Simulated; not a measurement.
# CaBr2: the cost of one run

Program: an electronic-structure code. Level of theory: DFT PBE, scalar-relativistic, plane waves, PAW. These are calculated values, not measurements.

## (1) The starting structure

Symmetry: P-31m, No. 162, trigonal system. The conventional cell has a = 7.384 Å, b = 7.384 Å, c = 6.805 Å, α = 90.00°, β = 90.00°, γ = 120.00°. Around Ca (site symmetry 32) lie 6 Br at 2.99 Å. Ca (site symmetry -3m) has 6 Br at 2.99 Å as nearest neighbours. Around Br (site symmetry m) lie 3 Ca at 2.99 Å.

As a file:

```cif
data_structure
_symmetry_space_group_name_H-M 'P 1'
_symmetry_Int_Tables_number 1
_cell_length_a 7.3844
_cell_length_b 7.3844
_cell_length_c 6.8051
_cell_angle_alpha 90.000
_cell_angle_beta 90.000
_cell_angle_gamma 120.000
_cell_volume 321.36
loop_
_atom_site_label
_atom_site_type_symbol
_atom_site_fract_x
_atom_site_fract_y
_atom_site_fract_z
_atom_site_occupancy
Ca1 Ca 0.33333 0.66667 0.00000 1
Ca2 Ca 0.66667 0.33333 0.00000 1
Ca3 Ca 0.00000 0.00000 0.50000 1
Br1 Br 0.33340 0.00000 0.25000 1
Br2 Br 0.00000 0.33340 0.25000 1
Br3 Br 0.66660 0.66660 0.25000 1
Br4 Br 0.00000 0.66660 0.75000 1
Br5 Br 0.66660 0.00000 0.75000 1
Br6 Br 0.33340 0.33340 0.75000 1
```

Recipe of the guess: 3-, 6-connected net, the two elements on its two kinds of vertex (P-31m, No. 162). Lengths come from tabulated atomic sizes and are only a guess.

## (2) A first look at the guess

input.yaml

```yaml
crystal:
  lattice:
    - [7.38436119, 0.0, 0.0]
    - [-3.69218059, 6.39504438, 0.0]
    - [0.0, 0.0, 6.80507425]
  atoms:
    - { symbol: Ca, position: [0.33333333, 0.66666667, 0.0] }
    - { symbol: Ca, position: [0.66666667, 0.33333333, 0.0] }
    - { symbol: Ca, position: [0.0, 0.0, 0.5] }
    - { symbol: Br, position: [0.33340001, 0.0, 0.25] }
    - { symbol: Br, position: [0.0, 0.33340001, 0.25] }
    - { symbol: Br, position: [0.66659999, 0.66659999, 0.25] }
    - { symbol: Br, position: [0.0, 0.66659999, 0.75] }
    - { symbol: Br, position: [0.66659999, 0.0, 0.75] }
    - { symbol: Br, position: [0.33340001, 0.33340001, 0.75] }
basis:
  ecutwfc: 420
kpoints:
  mp_grid: { grid: [3, 3, 4] }
hamiltonian:
  xc: pbe
scf:
  occupations: { method: gaussian, width: 0.1 }
  lower_state_search: "off"
output:
  forces: true
  stress: true
  eigenvalues: true
```

Started as:

```console
$ dft run input.yaml --threads 1 --pin off --max-ram 2560MiB --backend cpu --events-out ev --progress --plain --runs-dir out
```

What time and memory should one allow on 1 thread of Arm Neoverse V1, shared host?

About 10 s, with a peak of 0.49 GiB.
